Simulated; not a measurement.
# OsO2: the cost of one run

Program: an electronic-structure code. Level of theory: DFT LDA+U (U_eff = 6 eV on Os d), plane waves, PAW, no spin–orbit coupling unless a run says so. These are calculated values, not measurements.

### 1 The system as given

Symmetry: Fm-3m, No. 225, cubic system. Conventional cell: a = 4.865 Å, b = 4.865 Å, c = 4.865 Å, α = 90.00°, β = 90.00°, γ = 90.00°. Around Os (site symmetry m-3m) lie 8 O at 2.11 Å. Around O (site symmetry -43m) lie 4 Os at 2.11 Å.

Coordinates:

```
CELL_PARAMETERS angstrom
0.00000 2.43271 2.43271
2.43271 0.00000 2.43271
2.43271 2.43271 0.00000
ATOMIC_POSITIONS crystal
Os 0.00000 0.00000 0.00000
O 0.25000 0.25000 0.25000
O 0.75000 0.75000 0.75000
```

An earlier series on this cell reached its lowest free state from «ferromagnetic start, free, symmetry kept, no search», perhaps among other starts (it ended with site moments under 0.05 μB).

### 2 Spin-orbit coupling, direction held

Input file input.yaml:

```yaml
crystal:
  lattice:
    - [0.0, 2.43271255, 2.43271255]
    - [2.43271255, 0.0, 2.43271255]
    - [2.43271255, 2.43271255, 0.0]
  atoms:
    - { symbol: Os, position: [0.0, 0.0, 0.0], spin: 4.0, spin_axis: [0.57735, 0.57735, 0.57735] }
    - { symbol: O, position: [0.25, 0.25, 0.25] }
    - { symbol: O, position: [0.75, 0.75, 0.75] }
basis:
  ecutwfc: 420
  ecutrho_ratio: 4
kpoints:
  mp_grid: { grid: [7, 7, 7] }
hamiltonian:
  xc: lda
  hubbard:
    sites:
      - { site: 0, l: d, u_eff: 6.0, starting_ns: [{ occupation_matrix: s0 }] }
    occupation_matrices:
      s0:
        spinor_matrix:
          - [[0.76924, 0.0], [0.0, 0.0], [0.0, 0.0], [0.0, 0.0], [0.0, 0.0], [0.27424, -0.27424], [0.0, 0.0], [0.0, 0.0], [0.0, 0.0], [0.0, 0.0]]
          - [[0.0, 0.0], [0.02, 0.0], [0.0, 0.0], [0.0, 0.0], [0.0, 0.0], [0.0, 0.0], [0.0, 0.0], [0.0, 0.0], [0.0, 0.0], [0.0, 0.0]]
          - [[0.0, 0.0], [0.0, 0.0], [0.76924, 0.0], [0.0, 0.0], [0.0, 0.0], [0.0, 0.0], [0.0, 0.0], [0.27424, -0.27424], [0.0, 0.0], [0.0, 0.0]]
          - [[0.0, 0.0], [0.0, 0.0], [0.0, 0.0], [0.76924, 0.0], [0.0, 0.0], [0.0, 0.0], [0.0, 0.0], [0.0, 0.0], [0.27424, -0.27424], [0.0, 0.0]]
          - [[0.0, 0.0], [0.0, 0.0], [0.0, 0.0], [0.0, 0.0], [0.76924, 0.0], [0.0, 0.0], [0.0, 0.0], [0.0, 0.0], [0.0, 0.0], [0.27424, -0.27424]]
          - [[0.27424, 0.27424], [0.0, 0.0], [0.0, 0.0], [0.0, 0.0], [0.0, 0.0], [0.22076, 0.0], [0.0, 0.0], [0.0, 0.0], [0.0, 0.0], [0.0, 0.0]]
          - [[0.0, 0.0], [0.0, 0.0], [0.0, 0.0], [0.0, 0.0], [0.0, 0.0], [0.0, 0.0], [0.02, 0.0], [0.0, 0.0], [0.0, 0.0], [0.0, 0.0]]
          - [[0.0, 0.0], [0.0, 0.0], [0.27424, 0.27424], [0.0, 0.0], [0.0, 0.0], [0.0, 0.0], [0.0, 0.0], [0.22076, 0.0], [0.0, 0.0], [0.0, 0.0]]
          - [[0.0, 0.0], [0.0, 0.0], [0.0, 0.0], [0.27424, 0.27424], [0.0, 0.0], [0.0, 0.0], [0.0, 0.0], [0.0, 0.0], [0.22076, 0.0], [0.0, 0.0]]
          - [[0.0, 0.0], [0.0, 0.0], [0.0, 0.0], [0.0, 0.0], [0.27424, 0.27424], [0.0, 0.0], [0.0, 0.0], [0.0, 0.0], [0.0, 0.0], [0.22076, 0.0]]
    ns_hold: { iters: 8 }
scf:
  occupations: { method: gaussian, width: 0.05 }
  lower_state_search: "off"
  max_iter: 150
output:
  forces: true
  stress: true
  eigenvalues: true
  populations: true
  hubbard: { sites: [{ site: 0, l: d }] }
magnetization:
  noncollinear: true
  spin_orbit: true
  spin_locking: { lock_directions: true }
```

The typed matrices are held for 8 cycles. The lock stays on to the end, so the result is a constrained state unless its moments die out. This run includes spin–orbit coupling.

Launch:

```bash
$ dft run input.yaml --threads 2 --pin off --max-ram 3072MiB --backend cpu --events-out ev --progress --plain --runs-dir out
```

What time and memory should one allow on 2 threads of Arm Neoverse N1, shared host?

About 2.2 min, with a peak of 0.61 GiB.
